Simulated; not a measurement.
This script for a rigid scan of one bond length of C2H3As, SMILES C1=C[AsH]1 with the program's Python interface holds a mistake.

The script, `scan.py`:
```python
# -*- coding: utf-8 -*-
from dataclasses import dataclass

import dft
import matplotlib.pyplot as plt
import numpy as np


@dataclass(frozen=True)
class Options:
    basis_set: str = 'def2-SVP'
    xc: str = 'cam_b3lyp'
    kgrid: tuple[int, ...] = (2, 2, 2)


settings = Options()


def main():
    c2h3as = (
        dft.Crystal.molecule()
        .atom('C', (-0.4884, -0.714, -0.1433))
        .atom('C', (0.3851, 0.3269, -0.6916))
        .atom('As', (0.8258, -0.287, 0.953))
        .atom('H', (-1.3667, -1.2376, -0.3108))
        .atom('H', (0.6399, 0.9876, -1.5278))
        .atom('H', (0.0462, 0.8601, 1.6743))
    )

    symbols = [site.symbol for site in c2h3as.cartesian_sites]
    start = np.array([site.position_ang for site in c2h3as.cartesian_sites])
    axis = (start[4] - start[1]) / np.linalg.norm(start[4] - start[1])
    moving = [4]
    lengths, energies = [0.964, 1.008, 1.052, 1.096, 1.14, 1.183, 1.227, 1.293], []
    for length in lengths:
        xyz = start.copy()
        xyz[moving] += (length - np.linalg.norm(start[4] - start[1])) * axis
        point = dft.Crystal.molecule()
        for symbol, place in zip(symbols, xyz):
            point = point.atom(symbol, place.tolist())
        base = point.calculation()
        base = base.basis(gaussian=settings.basis_set)
        base = base.functional(settings.xc)
        base = base.kpoints(*settings.kgrid)
        rep = base.run().report
        energies.append(rep['free_energy_ev'])
        print(f'r = {length:6.3f} A  E = {energies[-1]:.5f} eV  <S^2> = {abs(rep["mean_field"]["state"]["spin_squared"]):.3f}')

    fit = np.polynomial.Polynomial.fit(lengths, np.array(energies) - min(energies), 4).convert()
    roots = [r.real for r in fit.deriv().roots() if abs(r.imag) < 1e-9 and fit.deriv(2)(r.real) > 0]
    r_e = min(roots, key=lambda r: abs(r - lengths[int(np.argmin(energies))]))
    print(f'minimum of the fit at {r_e:.4f} A, force constant {fit.deriv(2)(r_e):.2f} eV/A^2')
    plt.figure(figsize=(4.5, 3))
    plt.plot(lengths, np.array(energies) - min(energies), 'o-')
    plt.xlabel('bond length (A)')
    plt.ylabel('E - E(min) (eV)')
    plt.tight_layout()
    plt.savefig('scan.png', dpi=100)


if __name__ == '__main__':
    main()
```

```console
$ python scan.py
Traceback (most recent call last):
  File "scan.py", line 62, in <module>
    main()
    ~~~~^^
  File "scan.py", line 45, in main
    rep = base.run().report
          ~~~~~~~~^^
  ...
dft.RefusalError: invalid value for `basis.gaussian`: such a run doesn't read kpoints; remove what it names
```
(Library frames cut from the traceback.)

Find the fault and give the corrected script.

The fault: a molecule in a Gaussian basis takes no k-points. Mended:

```diff
--- before
+++ after
@@ -12,3 +12,2 @@
     xc: str = 'cam_b3lyp'
-    kgrid: tuple[int, ...] = (2, 2, 2)
 
@@ -43,3 +42,2 @@
         base = base.functional(settings.xc)
-        base = base.kpoints(*settings.kgrid)
         rep = base.run().report
```

After the fix:

```console
$ python scan.py
r =  0.964 A  E = -62952.76348 eV  <S^2> = 0.000
r =  1.008 A  E = -62952.98428 eV  <S^2> = 0.000
r =  1.052 A  E = -62953.09369 eV  <S^2> = 0.000
r =  1.096 A  E = -62953.11565 eV  <S^2> = 0.000
r =  1.140 A  E = -62953.06936 eV  <S^2> = 0.000
r =  1.183 A  E = -62952.97291 eV  <S^2> = 0.000
r =  1.227 A  E = -62952.83396 eV  <S^2> = 0.000
r =  1.293 A  E = -62952.57016 eV  <S^2> = 0.000
minimum of the fit at 1.0864 A, force constant 37.30 eV/A^2
```

Caveats:
- Total energies depend on the basis set; only differences at equal settings carry meaning.
- The rest of the molecule is held rigid at a force-field or estimated start geometry, and the basis set is modest; single-reference methods fail as a bond breaks.
- The orbitals are restricted, so S² is zero by construction.
- Hardware and time: 20 s on 1 thread of Arm Neoverse V1 (shared host), peak memory 0.26 GiB.

(A comment or docstring line of the script was reworded after the run, the code is as it ran; lines on the test bed's own set-up are left out of the output.)
